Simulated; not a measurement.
# CsGe3: a trial structure relaxed

Where does CsGe3 go from the start given, A15 type (Pm-3n, No. 223)?

Program: an electronic-structure code. Level of theory: DFT PBE, scalar-relativistic, plane waves, PAW. These are calculated values, not measurements.

1 further run of the same task is left out (it didn't finish).

**1. The structure to begin with**

Symmetry: Pm-3n, No. 223, cubic system. The conventional cell has a = 5.892 Å, b = 5.892 Å, c = 5.892 Å, α = 90.00°, β = 90.00°, γ = 90.00°. Cs (site symmetry m-3) is surrounded by 12 Ge at 3.29 Å. Around Ge (site symmetry -4m2) lie 2 Ge at 2.95 Å and 4 Cs at 3.29 Å.

Structure file:

```
CELL_PARAMETERS angstrom
5.89200 0.00000 0.00000
0.00000 5.89200 0.00000
0.00000 0.00000 5.89200
ATOMIC_POSITIONS crystal
Cs 0.00000 0.00000 0.00000
Cs 0.50000 0.50000 0.50000
Ge 0.00000 0.50000 0.25000
Ge 0.00000 0.50000 0.75000
Ge 0.25000 0.00000 0.50000
Ge 0.75000 0.00000 0.50000
Ge 0.50000 0.75000 0.00000
Ge 0.50000 0.25000 0.00000
```

**2. Probe: one point at the start**

input.yaml

```yaml
crystal:
  lattice:
    - [5.8919960583, 0.0, 0.0]
    - [0.0, 5.8919960583, 0.0]
    - [0.0, 0.0, 5.8919960583]
  atoms:
    - { symbol: Cs, position: [0.0, 0.0, 0.0] }
    - { symbol: Cs, position: [0.5, 0.5, 0.5] }
    - { symbol: Ge, position: [0.0, 0.5, 0.25] }
    - { symbol: Ge, position: [0.0, 0.5, 0.75] }
    - { symbol: Ge, position: [0.25, 0.0, 0.5] }
    - { symbol: Ge, position: [0.75, 0.0, 0.5] }
    - { symbol: Ge, position: [0.5, 0.75, 0.0] }
    - { symbol: Ge, position: [0.5, 0.25, 0.0] }
basis:
  ecutwfc: 420
kpoints:
  mp_grid: { grid: [4, 4, 4] }
hamiltonian:
  xc: pbe
scf:
  occupations: { method: gaussian, width: 0.1 }
  lower_state_search: "off"
output:
  forces: true
  stress: true
  eigenvalues: true
```

Launch:

```console
$ dft run input.yaml --threads 1 --pin off --max-ram 2560MiB --backend cpu --events-out ev --progress --plain --runs-dir out
```

Standard output, shortened:

```text
[...]
SCF converged after 9 iterations
Free energy (F): -37105.129411 eV
[...]
E sigma→0 (E₀):  -37105.101455 eV
Entropy (-TS):   -0.055911 eV (-6.989 meV/atom)
Fermi energy:    8.998589 eV
[...]
--- Forces (eV/Å), atoms counted from 1 ---
  atom   1  Cs     0.00000000     0.00000000     0.00000000
  atom   2  Cs     0.00000000    -0.00000000     0.00000000
  atom   3  Ge    -0.00000000    -0.00000000    -0.00000000
  atom   4  Ge    -0.00000000     0.00000000     0.00000000
  atom   5  Ge    -0.00000000     0.00000000     0.00000000
  atom   6  Ge    -0.00000000    -0.00000000     0.00000000
  atom   7  Ge    -0.00000000    -0.00000000     0.00000000
  atom   8  Ge     0.00000000     0.00000000     0.00000000
[...]
--- Stress (GPa, compression-positive) ---
        2.728705      -0.000000       0.000000
       -0.000000       2.728705       0.000000
        0.000000       0.000000       2.728705
  P = ⅓ Tr σ = 2.7287 GPa (27.287 kbar)
--- Band table (eV; the first three rows and the last of 10) ---
[...]
```

Wall time 15 s (1 thread of Intel Xeon Platinum 8259CL at 2.50GHz (Skylake/Cascade Lake), shared host); peak memory 0.53 GiB.

The probe gives pressure 2.7 GPa, largest force 0.00 eV/Å, gap on this mesh none (metal). By this gap the next run takes a mesh of 6×6×6.

**3. Full relaxation**

Edit input.yaml of step 2 so:

```diff
@@ -17,3 +17,3 @@
 kpoints:
-  mp_grid: { grid: [4, 4, 4] }
+  mp_grid: { grid: [6, 6, 6] }
 hamiltonian:
@@ -22,3 +22,2 @@
   occupations: { method: gaussian, width: 0.1 }
-  lower_state_search: "off"
 output:
@@ -27 +26,6 @@
   eigenvalues: true
+relax:
+  adjacent_minimum: "off"
+  f_tol: 0.01
+  max_steps: 80
+  cell: { stress_tol: 0.05 }
```

Launch:

```console
$ dft run input.yaml --threads 1 --pin off --max-ram 2560MiB --backend cpu --events-out ev --progress --plain --runs-dir out
```

Standard output:

```text
Warning: RAYON_NUM_THREADS=1 ignored (pool sized by the plan → 1); use --threads N
Engine: dft, x86_64-unknown-linux-gnu
Pseudopotentials: kind: paw
Pseudopotential: Cs, paw, valence charge 9, recommended cutoff 420 eV (normal), Cs.paw
Pseudopotential: Ge, paw, valence charge 14, recommended cutoff 420 eV (normal), Ge.paw
Functional definition: PBE
  parameter kappa = 0.804
  parameter beta = 0.06672455060314922
  exchange = pbe_x(kappa = kappa, mu = beta*pi^2/3)
  correlation = pbe_c(beta = beta)
Crystal: 8 atoms, lattice volume = 204.544 Å³
Basis set: ecut = 420 eV, 3911 PW (Γ), exchange–correlation on 80×80×80 points (8 copies of the dense FFT grid, shifted against one another)
Bands: 62, of which v1, the nominal top of the filled ones, is band 51 counted from 1 (50 counted from 0)
Symmetry: 48 space group operations
Space group: Pm-3n (ITA 223), of the structure as read, at distance tolerance 5.9e-5 Å
k-points: 20 of 216
Non-local potential: Cs, projectors of the file, l = 0: 3, l = 1: 2, l = 2: 2, l = 3: 2
Non-local potential: Ge, projectors of the file, l = 0: 2, l = 1: 2, l = 2: 3, l = 3: 1
PAW form: soft (Blöchl's): semilocal exchange-correlation on the pseudo side does not see the compensation charge
PAW one-centre angular grid: Cs, 194 points (default); XC on 64 Gauss nodes
PAW one-centre angular grid: Ge, 590 points (default); XC on 64 Gauss nodes
Initial density: superposition of atomic densities (neutral atoms: chi_scale 0, normalization atom), corrected by the library's trained network
Initial wavefunctions: pseudopotential atomic-orbital guess
Functional: x = pbe(κ = 0.804, μ = 0.2195149727645171), c = pbe(β = 0.06672455060314922)
SCF iter   1: F=—  HF=-37105.129003 eV  |F-HF|=—  |Δ(HF+E_count)|=         —  Δρ=3.48e-3  dr2=3.48e-2  ethr=1.77e-3  ⟨swp⟩=10.2  Hψ=5142  notcnv=0
preconditioner: auto → Kerker (q_TF=auto, 2.430 Å⁻¹)  [metal: Δε(μ)=0.013 eV  Ē_g=19.642 eV  σ=0.100 eV  W_gap=0.07  n_scr=56 (ndim 8)  ℏωp=26.2 eV  f_vac=0.000  D(μ)=10.39/eV (n_scr^D=92)]
SCF iter   2: F=—  HF=-37105.121846 eV  |F-HF|=—  |Δ(HF+E_count)|=   7.16e-3  Δρ=2.29e-3  dr2=1.70e-2  ethr=3.42e-5  ⟨swp⟩=1.9  Hψ=1771  notcnv=0  defer=1
SCF iter   3: F=—  HF=-37105.118544 eV  |F-HF|=—  |Δ(HF+E_count)|=   3.30e-3  Δρ=9.27e-4  dr2=1.05e-3  ethr=1.66e-5  ⟨swp⟩=2.0  Hψ=2219  notcnv=0  defer=1
SCF iter   4: F=—  HF=-37105.116804 eV  |F-HF|=—  |Δ(HF+E_count)|=   1.74e-3  Δρ=3.53e-4  dr2=2.28e-4  ethr=1.03e-6  ⟨swp⟩=2.0  Hψ=2202  notcnv=0  defer=1
SCF iter   5: F=—  HF=-37105.116796 eV  |F-HF|=—  |Δ(HF+E_count)|=   7.65e-6  Δρ=1.67e-4  dr2=6.43e-5  ethr=2.24e-7  ⟨swp⟩=2.0  Hψ=2207  notcnv=0  defer=1
SCF iter   6: F=—  HF=-37105.116983 eV  |F-HF|=—  |Δ(HF+E_count)|=   1.87e-4  Δρ=7.34e-5  dr2=1.11e-5  ethr=6.30e-8  ⟨swp⟩=2.0  Hψ=2214  notcnv=0  defer=1
SCF iter   7: F=—  HF=-37105.116977 eV  |F-HF|=—  |Δ(HF+E_count)|=   6.46e-6  Δρ=2.76e-5  dr2=1.54e-6  ethr=1.09e-8  ⟨swp⟩=2.0  Hψ=2219  notcnv=0  defer=1
SCF iter   8: F=—  HF=-37105.116976 eV  |F-HF|=—  |Δ(HF+E_count)|=   9.18e-7  Δρ=6.65e-6  dr2=1.08e-7  ethr=1.51e-9  ⟨swp⟩=2.0  Hψ=2223  notcnv=0  defer=1
SCF iter   9: F=-37105.116976 eV  HF=-37105.116976 eV  |F-HF|=8.88e-10  |Δ(HF+E_count)|=   7.54e-8  Δρ=6.62e-7  dr2=1.35e-9  ethr=9.80e-11  ⟨swp⟩=9.7  Hψ=4634  notcnv=0
SCF 1 converged in 9 iterations: F = -37105.116976 eV  dr2 = 1.35e-9
relax step   1: F+E_penalty+E_count = -37105.11697561 eV  Δ(F+E_penalty+E_count) = +0.000e0 eV  max|allowed force component| = 5.985e-17 eV/Å  Δτ_max = 0.0000 Å  P = +3.218 GPa  Ω = 204.544 Å³  (9 SCF iters, dr2 threshold 1.00e-7 eV, accepted)
Crystal: 8 atoms, lattice volume = 223.081 Å³
Basis set: ecut = 420 eV, 4385 PW (Γ), exchange–correlation on 80×80×80 points (8 copies of the dense FFT grid, shifted against one another)
Initial density: handed on by an earlier stage of this run
Initial wavefunctions: those handed on with the density
iter 1 solved again at ethr=5.35e-6 eV; its pass at ethr=3.10e-3 eV (dr2=5.46e-3 eV) is discarded
SCF iter   1: F=—  HF=-37105.303156 eV  |F-HF|=—  |Δ(HF+E_count)|=         —  Δρ=1.59e-3  dr2=6.62e-3  ethr=5.35e-6  ⟨swp⟩=2.0  Hψ=6161  notcnv=0
preconditioner: auto → Kerker (q_TF=auto, 2.395 Å⁻¹)  [metal: Δε(μ)=0.016 eV  Ē_g=19.536 eV  σ=0.100 eV  W_gap=0.09  n_scr=56 (ndim 8)  ℏωp=25.1 eV  f_vac=0.000  D(μ)=10.69/eV (n_scr^D=92)]
SCF iter   2: F=—  HF=-37105.301674 eV  |F-HF|=—  |Δ(HF+E_count)|=   1.48e-3  Δρ=9.90e-4  dr2=2.58e-3  ethr=5.35e-6  ⟨swp⟩=2.0  Hψ=2259  notcnv=0
SCF iter   3: F=—  HF=-37105.300820 eV  |F-HF|=—  |Δ(HF+E_count)|=   8.54e-4  Δρ=2.56e-4  dr2=1.57e-4  ethr=2.53e-6  ⟨swp⟩=3.0  Hψ=2553  notcnv=0
SCF iter   4: F=—  HF=-37105.300814 eV  |F-HF|=—  |Δ(HF+E_count)|=   6.16e-6  Δρ=8.49e-5  dr2=9.29e-6  ethr=1.54e-7  ⟨swp⟩=2.0  Hψ=2265  notcnv=0
SCF iter   5: F=-37105.300823 eV  HF=-37105.300823 eV  |F-HF|=1.92e-7  |Δ(HF+E_count)|=   9.62e-6  Δρ=1.40e-5  dr2=4.65e-7  ethr=7.84e-10  ⟨swp⟩=4.2  Hψ=5099  notcnv=0
SCF 2 converged in 5 iterations: F = -37105.300823 eV  dr2 = 4.65e-7
relax step   2: F+E_penalty+E_count = -37105.30082337 eV  Δ(F+E_penalty+E_count) = -1.838e-1 eV  max|allowed force component| = 7.149e-17 eV/Å  Δτ_max = 0.0000 Å  P = +0.223 GPa  Ω = 223.081 Å³  energy of the carried Pulay correction = -2.010e-3 eV  (5 SCF iters, dr2 threshold 8.00e-7 eV, accepted)
Crystal: 8 atoms, lattice volume = 224.593 Å³
iter 1 solved again at ethr=1.15e-8 eV; its pass at ethr=3.10e-3 eV (dr2=1.17e-5 eV) is discarded
SCF iter   1: F=—  HF=-37105.301768 eV  |F-HF|=—  |Δ(HF+E_count)|=         —  Δρ=1.16e-4  dr2=3.63e-5  ethr=1.15e-8  ⟨swp⟩=3.0  Hψ=5987  notcnv=0
eigensolver tolerance schedule calibrated: the retry pair's looser diagonalisation under-reported the residual by θ = 0.68 (0.12/decade); ethr = c·dr2/N_el runs at the constant in force after the calibration composes with the one it found (an armed cap, an earlier calibration), c = 6.4e-2
preconditioner: auto → Kerker (q_TF=auto, 2.392 Å⁻¹)  [metal: Δε(μ)=0.005 eV  Ē_g=19.483 eV  σ=0.100 eV  W_gap=0.03  n_scr=56 (ndim 8)  ℏωp=25.0 eV  f_vac=0.000  D(μ)=10.69/eV (n_scr^D=92)]
SCF iter   2: F=—  HF=-37105.301871 eV  |F-HF|=—  |Δ(HF+E_count)|=   1.03e-4  Δρ=7.33e-5  dr2=1.45e-5  ethr=1.15e-8  ⟨swp⟩=3.0  Hψ=2355  notcnv=0
SCF iter   3: F=—  HF=-37105.301866 eV  |F-HF|=—  |Δ(HF+E_count)|=   4.39e-6  Δρ=1.80e-5  dr2=8.01e-7  ethr=9.12e-9  ⟨swp⟩=3.0  Hψ=2305  notcnv=0
SCF iter   4: F=-37105.301866 eV  HF=-37105.301866 eV  |F-HF|=4.60e-8  |Δ(HF+E_count)|=   4.82e-7  Δρ=6.52e-6  dr2=7.05e-8  ethr=7.81e-11  ⟨swp⟩=5.8  Hψ=4920  notcnv=0
SCF 3 converged in 4 iterations: F = -37105.301866 eV  dr2 = 7.05e-8
relax step   3: F+E_penalty+E_count = -37105.30186603 eV  Δ(F+E_penalty+E_count) = -1.043e-3 eV  max|allowed force component| = 7.958e-17 eV/Å  Δτ_max = 0.0000 Å  P = +0.033 GPa  Ω = 224.593 Å³  energy of the carried Pulay correction = -2.166e-3 eV  (4 SCF iters, dr2 threshold 1.24e-7 eV, accepted)
Basis set: ecut = 420 eV, 4385 PW (Γ), exchange–correlation on 90×90×90 points (8 copies of the dense FFT grid, shifted against one another)
Initial wavefunctions: pseudopotential atomic-orbital guess (no wavefunctions were taken with the density)
iter 1 solved again at ethr=3.67e-7 eV; its pass at ethr=3.10e-3 eV (dr2=3.75e-4 eV) is discarded
SCF iter   1: F=—  HF=-37105.239174 eV  |F-HF|=—  |Δ(HF+E_count)|=         —  Δρ=1.77e-3  dr2=1.72e-4  ethr=3.67e-7  ⟨swp⟩=3.0  Hψ=8026  notcnv=0
preconditioner: auto → Kerker (q_TF=auto, 2.392 Å⁻¹)  [metal: Δε(μ)=0.003 eV  Ē_g=19.482 eV  σ=0.100 eV  W_gap=0.02  n_scr=56 (ndim 8)  ℏωp=25.0 eV  f_vac=0.000  D(μ)=10.69/eV (n_scr^D=92)]
SCF iter   2: F=—  HF=-37105.288523 eV  |F-HF|=—  |Δ(HF+E_count)|=   4.93e-2  Δρ=8.98e-4  dr2=3.91e-5  ethr=1.68e-7  ⟨swp⟩=2.0  Hψ=1646  notcnv=0
SCF iter   3: F=—  HF=-37105.304435 eV  |F-HF|=—  |Δ(HF+E_count)|=   1.59e-2  Δρ=6.06e-5  dr2=5.18e-7  ethr=3.83e-8  ⟨swp⟩=2.0  Hψ=1627  notcnv=0
SCF iter   4: F=—  HF=-37105.304474 eV  |F-HF|=—  |Δ(HF+E_count)|=   3.91e-5  Δρ=9.77e-6  dr2=1.85e-7  ethr=5.08e-10  ⟨swp⟩=2.0  Hψ=2284  notcnv=0
SCF iter   5: F=—  HF=-37105.304474 eV  |F-HF|=—  |Δ(HF+E_count)|=   2.15e-7  Δρ=3.63e-6  dr2=4.50e-8  ethr=1.82e-10  ⟨swp⟩=2.0  Hψ=2255  notcnv=0
SCF iter   6: F=—  HF=-37105.304474 eV  |F-HF|=—  |Δ(HF+E_count)|=   5.76e-9  Δρ=3.71e-7  dr2=1.70e-10  ethr=4.41e-11  ⟨swp⟩=3.0  Hψ=2309  notcnv=0
SCF iter   7: F=-37105.304474 eV  HF=-37105.304474 eV  |F-HF|=2.91e-11  |Δ(HF+E_count)|=  1.53e-10  Δρ=1.02e-7  dr2=1.67e-11  ethr=1.00e-12  ⟨swp⟩=5.5  Hψ=3990  notcnv=0
SCF 4 converged in 7 iterations: F = -37105.304474 eV  dr2 = 1.67e-11
relax step   4: F+E_penalty+E_count = -37105.30447399 eV  Δ(F+E_penalty+E_count) = -2.608e-3 eV  max|allowed force component| = 7.553e-17 eV/Å  Δτ_max = 0.0000 Å  P = +0.047 GPa  Ω = 224.593 Å³  stress off target by 4.71e-2 GPa  SCF on the basis re-selected at this cell (its energy is not comparable with the rows above)  (7 SCF iters)
basis re-selected at this cell: Δ(F+E_penalty+E_count) = -2.608e-3 eV, ΔP = +0.015 GPa vs the last step (what re-selecting the basis moved, of the pressure what is left beyond the Pulay correction that the steps carried, after the strain that the cell walked since its last selection, with what the two solves' SCF thresholds leave and, on support functions, any second-order correction that the steps lacked; it is no measure of the basis error at this ecutwfc). The dense FFT grid was sized anew with the basis: this SCF ran on 45×45×45 points, the steps before it on 40×40×40, so part of this shift can come from that change (see relax.cell in the input reference). This SCF's stress stands 4.71e-2 GPa from its target on what of the cell is left free (relax.cell.stress_tol is 5.00e-2 GPa) and its largest allowed force component is 7.55e-17 eV/Å (relax.f_tol is 1.00e-2 eV/Å): within both
SCF converged after 7 iterations
Free energy (F): -37105.304474 eV
Harris-Foulkes:  -37105.304474 eV  (|F-HF|=2.91e-11)
Internal energy: -37105.251039 eV  (E = F + TS)
E sigma→0 (E₀):  -37105.277756 eV
Entropy (-TS):   -0.053435 eV (-6.679 meV/atom)
Fermi energy:    7.850264 eV
--- Per-component energies (eV) ---
  E_band       = -989.966194
  E_kinetic    = 940.076206
  E_local      = -15146.142707  (includes V_loc(G=0)·N_el)
  E_nonlocal   = 2545.353946
  E_hartree    = 6586.590253
  E_xc         = -796.752953
  E_vxc        = -632.598077  (∫ρ·V_xc dr)
  E_paw        = -22225.889619  (= ΣΔE_a)
  E_vpaw       = -1869.838370  (= ΣTr[D̂ρ^β])
  E_aug_tail   = 0.002210  (compensation charges beyond the density's cutoff)
  E_ewald      = -9008.488375
  E_smearing   = -0.053435  (= −TS)
  E_closure    = -0.000000  (closes the sum)
  Σ components = -37105.304474   (vs F -37105.304474, Δ=0.00e0)
--- Forces (eV/Å), atoms counted from 1 ---
  atom   1  Cs     0.00000000     0.00000000     0.00000000
  atom   2  Cs     0.00000000    -0.00000000    -0.00000000
  atom   3  Ge     0.00000000     0.00000000    -0.00000000
  atom   4  Ge    -0.00000000    -0.00000000    -0.00000000
  atom   5  Ge     0.00000000     0.00000000    -0.00000000
  atom   6  Ge     0.00000000    -0.00000000     0.00000000
  atom   7  Ge     0.00000000    -0.00000000     0.00000000
  atom   8  Ge    -0.00000000    -0.00000000    -0.00000000
  max |Σ_I F_I| component: 4.05e-17 eV/Å
--- Stress (GPa, compression-positive) ---
        0.047142      -0.000000       0.000000
       -0.000000       0.047142       0.000000
        0.000000       0.000000       0.047142
  P = ⅓ Tr σ = 0.0471 GPa (0.471 kbar)
--- Band table (eV; the first three rows and the last of 20) ---
  k-point 0: bands = ["-16.9912", "-16.9893", "-16.9893", "-16.9893", "-16.9865", "-16.9865", "-16.9865", "-16.9837", "-16.9837", "-16.9837", "-16.9767", "-16.9767", "-16.9636", "-16.9613", "-16.9613", "-16.9559", "-16.9559", "-16.9559", "-16.9475", "-16.9475", "-16.9475", "-16.9267", "-16.9267", "-16.9267", "-16.9261", "-16.9261", "-16.9261", "-16.8873", "-16.8873", "-16.8873", "-13.7294", "-13.6839", "-1.9584", "-1.3602", "-1.3602", "-1.3602", "-0.8168", "-0.8168", "-0.8168", "-0.4632", "-0.4632", "1.8981", "1.8981", "1.8981", "5.0224", "5.0224", "6.2431", "6.4112", "6.4112", "6.4112", "7.0100", "7.0100", "7.0100", "9.2554", "9.2554", "9.2554", "9.8737", "9.8737", "9.8737", "13.5780", "13.8930", "13.8930"]
  k-point 1: bands = ["-16.9910", "-16.9893", "-16.9892", "-16.9888", "-16.9869", "-16.9869", "-16.9867", "-16.9839", "-16.9832", "-16.9832", "-16.9769", "-16.9768", "-16.9629", "-16.9614", "-16.9569", "-16.9553", "-16.9551", "-16.9551", "-16.9480", "-16.9468", "-16.9468", "-16.9281", "-16.9281", "-16.9266", "-16.9263", "-16.9263", "-16.9261", "-16.8923", "-16.8872", "-16.8872", "-13.7257", "-13.6863", "-2.0692", "-1.6568", "-1.3178", "-1.3178", "-0.8411", "-0.8411", "-0.6379", "-0.3329", "-0.1156", "1.5574", "1.8246", "1.8246", "5.0141", "5.1339", "6.1212", "6.1212", "6.3072", "7.0054", "7.1072", "7.5046", "7.5046", "8.9892", "9.1228", "9.3196", "9.3196", "9.9389", "9.9389", "12.7630", "13.5011", "13.7889"]
  k-point 2: bands = ["-16.9906", "-16.9896", "-16.9888", "-16.9876", "-16.9876", "-16.9875", "-16.9874", "-16.9845", "-16.9825", "-16.9825", "-16.9773", "-16.9771", "-16.9625", "-16.9617", "-16.9537", "-16.9536", "-16.9536", "-16.9497", "-16.9439", "-16.9439", "-16.9431", "-16.9325", "-16.9325", "-16.9265", "-16.9264", "-16.9264", "-16.9262", "-16.9059", "-16.8872", "-16.8872", "-13.7160", "-13.6932", "-2.2174", "-2.0285", "-1.2061", "-1.2061", "-0.9163", "-0.9163", "-0.2605", "0.0017", "0.2876", "0.8920", "1.6845", "1.6845", "4.9222", "5.3274", "5.8348", "5.8348", "7.3575", "7.3932", "7.5463", "7.9653", "8.2840", "8.2840", "8.4236", "9.4116", "9.4116", "10.1211", "10.1211", "10.9560", "12.9576", "13.4414"]
  k-point 19: bands = ["-16.9888", "-16.9888", "-16.9888", "-16.9888", "-16.9888", "-16.9888", "-16.9813", "-16.9813", "-16.9813", "-16.9813", "-16.9813", "-16.9813", "-16.9407", "-16.9407", "-16.9407", "-16.9407", "-16.9387", "-16.9387", "-16.9386", "-16.9386", "-16.9386", "-16.9386", "-16.9386", "-16.9386", "-16.9245", "-16.9245", "-16.9245", "-16.9245", "-16.9245", "-16.9245", "-13.6983", "-13.6983", "-1.7530", "-1.7530", "-1.7530", "-1.7530", "-1.7530", "-1.7530", "1.0432", "1.0432", "1.0432", "1.0432", "1.0432", "1.0432", "5.6488", "5.6488", "8.0421", "8.0421", "8.0421", "8.0421", "8.0421", "8.0421", "8.5346", "8.5346", "8.5346", "8.5346", "8.9019", "8.9019", "8.9019", "8.9019", "8.9019", "8.9019"]
--- Relaxed structure (3 steps of the walk, 3 accepted, 1 SCFs on fresh bases) ---
  F+E_penalty+E_count = -37105.30447399 eV   max|allowed force component| = 7.553e-17 eV/Å   (the final SCF, on the basis selected at the relaxed cell)
  cell:  # Å, volume = 224.5927 Å³
    - [6.0785301282842905, 4.65433069893582e-34, 1.7975346147614202e-33]
    - [4.65433069893582e-34, 6.0785301282842905, 0.0]
    - [1.7975346147614202e-33, 2.5679065925163143e-34, 6.0785301282842905]
  atoms:
    - { symbol: Cs, position: [-4.08590298883982e-36, -5.532993630720599e-35, -2.7239353258932174e-36] }
    - { symbol: Cs, position: [0.5, 0.5, 0.5] }
    - { symbol: Ge, position: [1.2938692797992786e-34, 0.5, 0.25] }
    - { symbol: Ge, position: [4.222099755134491e-35, 0.5, 0.7499999999999999] }
    - { symbol: Ge, position: [0.25, 1.8982424302318365e-34, 0.5] }
    - { symbol: Ge, position: [0.7499999999999999, 2.0071998432675647e-34, 0.5] }
    - { symbol: Ge, position: [0.5, 0.7499999999999999, 1.361967662946609e-35] }
    - { symbol: Ge, position: [0.5, 0.25, 8.171805977679637e-36] }
```

It took 1.9 min on 1 thread of Intel Xeon Platinum 8259CL at 2.50GHz (Skylake/Cascade Lake), shared host; peak memory 0.62 GiB.

Relaxation path:

```csv
step,E - E(step 1) (eV/cell),largest force component (eV/Å),pressure (GPa),volume (Å³)
1,0.0000,0.0000,3.22,204.54
2,-0.1838,0.0000,0.22,223.08
3,-0.1849,0.0000,0.03,224.59
4,-0.1875,0.0000,0.05,224.59
```

Step 1 is the start. Step 4 repeats the geometry before it on a plane-wave basis chosen anew for that cell, so its energy need not be comparable with the rows above.

|  | before | after | change |
| --- | --- | --- | --- |
| a (Å) | 5.892 | 6.079 | +3.2 % |
| b (Å) | 5.892 | 6.079 | +3.2 % |
| c (Å) | 5.892 | 6.079 | +3.2 % |
| volume (Å³/atom) | 25.57 | 28.07 | +9.8 % |
| shortest distance (Å) | 2.946 | 3.039 | +3.2 % |
| space group (0.01 Å) | Pm-3n | Pm-3n | same |

The run keeps the 48 symmetry operations of the start, so it could not have lowered the symmetry.

(Part 1 of 2 ends here.)
